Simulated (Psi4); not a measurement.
# C2H4ClSi (SMILES C=C[SiH]Cl): UHF/cc-pVDZ

Aim: the vertical electron affinity of C2H4ClSi at UHF/cc-pVDZ, from 2 runs. The job is set up through a Python script.

The results are computed with Psi4 1.11.

### 1 The system as given

The species is C2H4ClSi (8 atoms), meant as a doublet with charge 0. As SMILES, `C=C[SiH]Cl`. The shape is that of a PBE0-D4/def2-TZVP optimisation.

Bond lengths: C1–C2 1.335 Å, C2–Si3 1.841 Å, Si3–Cl4 2.059 Å, C1–H5 1.087 Å, C1–H6 1.086 Å, C2–H7 1.088 Å, Si3–H8 1.489 Å. Angles: C1–C2–Si3 122.0°, C2–Si3–Cl4 111.3°, C1–C2–H7 119.1°, Si3–C2–H7 118.7°, C2–C1–H5 121.9°, C2–C1–H6 122.0°, C2–Si3–H8 111.0°, Cl4–Si3–H8 109.0°, H5–C1–H6 116.1°.

### 2 The energy at UHF/cc-pVDZ

The input, job.py:

```python
import psi4

psi4.set_memory('1600 MB')
psi4.set_num_threads(1)
psi4.set_output_file('run.log', False)

mol = psi4.geometry("""
0 2
C      0.647000     1.027000    -0.659700
C      0.628500    -0.066700     0.105400
Si    -0.903600    -0.642600     0.947100
Cl    -1.031600    -2.697900     0.941300
H     -0.256900     1.588200    -0.880600
H      1.563900     1.404900    -1.102500
H      1.561300    -0.591000     0.301600
H     -2.116300    -0.079100     0.291500
units angstrom
symmetry c1
""")

psi4.set_options({
    'basis': 'cc-pVDZ',
    'reference': 'uhf',
    'puream': True,
    'scf_type': 'pk',
    'maxiter': 100,
})

E = psi4.energy('hf')
print('E =', round(E, 9))
```

Run with:

```
$ python job.py
```

run.log:

```text
[...]
  Running in c1 symmetry.
[...]
  Nuclear repulsion =  182.848461531702696
[...]
  Multiplicity = 2
[...]
  Nalpha       = 24
  Nbeta        = 23
[...]
    Number of basis functions: 84
[...]
   @UHF iter   1:  -826.35776424752544   -5.72528e-01   4.58497e-03 DIIS/ADIIS
[...]
   @UHF iter  13:  -826.49884669958999   -1.87640e-07   9.95776e-07 DIIS
[...]
   @S^2 Observed:                8.707276303E-01
[...]
    Orbital Energies [Eh]
    ---------------------
    Alpha Occupied:
       1A   -104.819126     2A    -68.826189     3A    -11.264885
       4A    -11.238152     5A    -10.547994     6A     -8.015571
       7A     -8.012932     8A     -8.012242     9A     -6.174044
      10A     -4.284689    11A     -4.277482    12A     -4.276037
      13A     -1.097517    14A     -1.057260    15A     -0.811811
      16A     -0.707108    17A     -0.635261    18A     -0.583101
      19A     -0.523800    20A     -0.493490    21A     -0.488906
      22A     -0.446012    23A     -0.416741    24A     -0.323621
    Alpha Virtual:
      25A      0.113383    26A      0.156687    27A      0.183061
[...]
  @UHF Final Energy:  -826.49884669958999
   => Energetics <=
    Nuclear Repulsion Energy =            182.8484615317026964
    One-Electron Energy =               -1504.5230817618039509
    Two-Electron Energy =                 495.1757735305112647
    Total Energy =                       -826.4988466995899898
  UHF NO Occupations:
  HONO-2 :   22  A 1.9989710
  HONO-1 :   23  A 1.9406092
  HONO-0 :   24  A 1.0000000
  LUNO+0 :   25  A 0.0593908
  LUNO+1 :   26  A 0.0010290
[...]
 Multipole Moments:
 ------------------------------------------------------------------------------------
     Multipole            Electronic (a.u.)      Nuclear  (a.u.)        Total (a.u.)
 ------------------------------------------------------------------------------------
 L = 1.  Multiply by 2.5417464519 to convert [e a0] to [Debye]
 Dipole X            :         -2.7217328            3.0515260            0.3297932
 Dipole Y            :         -6.8840228            7.7245170            0.8404942
 Dipole Z            :          3.5665150           -3.7566111           -0.1900961
 Magnitude           :                                                    0.9226757
[...]
```

The script printed:

```text
E = -826.4988467
```

It took 8.4 s on 1 thread of AMD EPYC 7B13 (Zen 3), shared host; peak memory 0.36 GiB.

### 3 The singlet anion at the same level

The input, c2h4clsi.py:

```python
import psi4

psi4.set_memory(1600000000)
psi4.set_num_threads(1)
psi4.core.set_output_file('psi4.out', False)

geom = psi4.geometry("""
-1 1
C      0.647000     1.027000    -0.659700
C      0.628500    -0.066700     0.105400
Si    -0.903600    -0.642600     0.947100
Cl    -1.031600    -2.697900     0.941300
H     -0.256900     1.588200    -0.880600
H      1.563900     1.404900    -1.102500
H      1.561300    -0.591000     0.301600
H     -2.116300    -0.079100     0.291500
symmetry c1
""")

psi4.set_options({
    'basis': 'cc-pVDZ',
    'puream': True,
    'scf_type': 'pk',
})

result = psi4.energy('scf', molecule=geom)
print(f'scf energy: {result:.10f} Eh')
```

Run with:

```
$ python c2h4clsi.py
```

psi4.out:

```text
=> Loading Basis Set <=

    Name: CC-PVDZ
    Role: ORBITAL
    Keyword: BASIS

         ---------------------------------------------------------
                                   SCF
                              RHF Reference
                        1 Threads,   1525 MiB Core
         ---------------------------------------------------------

  ==> Geometry <==

    Molecular point group: c1
    Full point group: C1

    Geometry (in Angstrom), charge = -1, multiplicity = 1:

       Center              X                  Y                   Z               Mass
    ------------   -----------------  -----------------  -----------------  -----------------
         C            1.144816979233     2.109202943866    -1.224244957095    12.000000000000
         C            1.126316979233     1.015502943866    -0.459144957095    12.000000000000
         SI          -0.405783020767     0.439602943866     0.382555042905    27.976926534650
         CL          -0.533783020767    -1.615697056134     0.376755042905    34.968852682000
         H            0.240916979233     2.670402943866    -1.445144957095     1.007825032230
         H            2.061716979233     2.487102943866    -1.667044957095     1.007825032230
         H            2.059116979233     0.491202943866    -0.262944957095     1.007825032230
         H           -1.618483020767     1.003102943866    -0.273044957095     1.007825032230

  Running in c1 symmetry.

  Rotational constants: A =      0.53975  B =      0.06948  C =      0.06405 [cm^-1]
  Rotational constants: A =  16181.18447  B =   2082.99428  C =   1920.09626 [MHz]
  Nuclear repulsion =  182.848461531702696

  Charge       = -1
  Multiplicity = 1
  Electrons    = 48
  Nalpha       = 24
  Nbeta        = 24

  ==> Algorithm <==

  SCF Algorithm Type is PK.
  DIIS enabled.
  MOM disabled.
  Fractional occupation disabled.
  Guess Type is SAD.
  Energy threshold   = 1.00e-06
  Density threshold  = 1.00e-06
  Integral threshold = 1.00e-12

  ==> Primary Basis <==

  Basis Set: CC-PVDZ
    Blend: CC-PVDZ
    Number of shells: 40
    Number of basis functions: 84
    Number of Cartesian functions: 88
    Spherical Harmonics?: true
    Max angular momentum: 2

  ==> Integral Setup <==

  Using in-core PK algorithm.
   Calculation information:
      Number of atoms:                   8
      Number of AO shells:              40
      Number of primitives:            164
      Number of atomic orbitals:        88
      Number of basis functions:        84

      Integral cutoff                 1.00e-12
      Number of threads:                 1

  Performing in-core PK
  Using 12748470 doubles for integral storage.
  We computed 313817 shell quartets total.
  Whereas there are 336610 unique shell quartets.

  ==> DiskJK: Disk-Based J/K Matrices <==

    J tasked:                  Yes
    K tasked:                  Yes
    wK tasked:                  No
    Memory [MiB]:             1144
    Schwarz Cutoff:          1E-12

  Minimum eigenvalue in the overlap matrix is 3.6850773005E-03.
  Reciprocal condition number of the overlap matrix is 7.5128622087E-04.
    Using symmetric orthogonalization.

  ==> Pre-Iterations <==

  SCF Guess: Superposition of Atomic Densities via on-the-fly atomic UHF (no occupation information).

   -------------------------
    Irrep   Nso     Nmo
   -------------------------
     A         84      84
   -------------------------
    Total      84      84
   -------------------------

  ==> Iterations <==

                        Total Energy        Delta E     RMS |[F,P]|

   @RHF iter SAD:  -825.78523635229419   -8.25785e+02   0.00000e+00
   @RHF iter   1:  -826.29674708214804   -5.11511e-01   5.72788e-03 DIIS/ADIIS
   @RHF iter   2:  -826.42058695307674   -1.23840e-01   3.64051e-03 DIIS/ADIIS
   @RHF iter   3:  -826.47602838878277   -5.54414e-02   5.28344e-04 DIIS/ADIIS
   @RHF iter   4:  -826.48076863028496   -4.74024e-03   2.03128e-04 DIIS/ADIIS
   @RHF iter   5:  -826.48154211848373   -7.73488e-04   8.34460e-05 DIIS
   @RHF iter   6:  -826.48174454290643   -2.02424e-04   2.63900e-05 DIIS
   @RHF iter   7:  -826.48175796227326   -1.34194e-05   7.43148e-06 DIIS
   @RHF iter   8:  -826.48175902873902   -1.06647e-06   3.87217e-06 DIIS
   @RHF iter   9:  -826.48175920832273   -1.79584e-07   1.12265e-06 DIIS
   @RHF iter  10:  -826.48175923393148   -2.56088e-08   3.81097e-07 DIIS
  Energy and wave function converged.

  ==> Post-Iterations <==

    Orbital Energies [Eh]
    ---------------------

    Doubly Occupied:

       1A   -104.614937     2A    -68.552030     3A    -11.057044
       4A    -11.054569     5A    -10.344239     6A     -7.811419
       7A     -7.809215     8A     -7.808874     9A     -5.901237
      10A     -4.007457    11A     -4.005633    12A     -4.003968
      13A     -0.892512    14A     -0.857117    15A     -0.614629
      16A     -0.488670    17A     -0.434116    18A     -0.383479
      19A     -0.309691    20A     -0.294736    21A     -0.281696
      22A     -0.243439    23A     -0.214799    24A     -0.022767

    Virtual:

      25A      0.315367    26A      0.344823    27A      0.369372
      28A      0.392893    29A      0.395413    30A      0.427714
      31A      0.452785    32A      0.593695    33A      0.601916
      34A      0.673910    35A      0.681972    36A      0.708237
      37A      0.721680    38A      0.752535    39A      0.793292
      40A      0.808477    41A      0.846133    42A      0.894444
      43A      0.920003    44A      0.938846    45A      0.989902
      46A      1.005127    47A      1.018246    48A      1.038527
      49A      1.062744    50A      1.130811    51A      1.150669
      52A      1.158142    53A      1.181959    54A      1.190124
      55A      1.254443    56A      1.291520    57A      1.303039
      58A      1.323297    59A      1.362364    60A      1.393472
      61A      1.443276    62A      1.461325    63A      1.536569
      64A      1.693529    65A      1.739137    66A      1.809491
      67A      1.919520    68A      1.945446    69A      1.949208
      70A      2.007787    71A      2.046781    72A      2.094331
      73A      2.128492    74A      2.142318    75A      2.352667
      76A      2.387751    77A      2.423291    78A      2.486850
      79A      2.521202    80A      2.653406    81A      2.786155
      82A      2.935024    83A      3.158753    84A      3.351305

    Final Occupation by Irrep:
              A
    DOCC [    24 ]
    NA   [    24 ]
    NB   [    24 ]

  @RHF Final Energy:  -826.48175923393148

   => Energetics <=

    Nuclear Repulsion Energy =            182.8484615317026964
    One-Electron Energy =               -1514.6438615955862588
    Two-Electron Energy =                 505.3136408299520781
    Total Energy =                       -826.4817592339314842

Computation Completed

Properties will be evaluated at   0.000000,   0.000000,   0.000000 [a0]

Properties computed using the SCF density matrix

 Multipole Moments:

 ------------------------------------------------------------------------------------
     Multipole            Electronic (a.u.)      Nuclear  (a.u.)        Total (a.u.)
 ------------------------------------------------------------------------------------

 L = 1.  Multiply by 2.5417464519 to convert [e a0] to [Debye]
 Dipole X            :         -2.4850877            3.0515260            0.5664383
 Dipole Y            :         -8.1919783            7.7245170           -0.4674613
 Dipole Z            :          2.9196352           -3.7566111           -0.8369759
 Magnitude           :                                                    1.1135085

 ------------------------------------------------------------------------------------

	total time  =          6 seconds =       0.10 minutes
```

Standard output:

```text
scf energy: -826.4817592339 Eh
```

Wall time 8.1 s (1 thread of AMD EPYC 7B13 (Zen 3), shared host); peak memory 0.39 GiB.

### 4 What came out

At UHF/cc-pVDZ:

| quantity | value |
| --- | --- |
| doublet C2H4ClSi: total energy | -826.49885 Eh |
| doublet C2H4ClSi: dipole moment | 2.35 D |
| doublet C2H4ClSi: HOMO energy (highest over α and β) | -8.81 eV |
| doublet C2H4ClSi: LUMO energy (lowest over α and β) | 1.42 eV |
| doublet C2H4ClSi: ⟨S²⟩ | 0.871 |
| singlet anion: total energy | -826.48176 Eh |
| singlet anion: HOMO energy | -0.62 eV |
| singlet anion: LUMO energy | 8.58 eV |
| singlet anion: HOMO–LUMO gap (to an unbound level, set by the basis) | 9.20 eV |
| vertical electron affinity (to the singlet anion) | -0.465 eV |

**Reading.** The anion lies 0.46 eV (10.7 kcal/mol) above the neutral: the electron isn't bound at this level, and such a value depends on the basis. Without diffuse functions anions come out too high. Hartree–Fock misses the correlation that binds many anions. ⟨S²⟩ (doublet C2H4ClSi) is 0.87 where a pure doublet has 0.75: the reference is spin-contaminated.
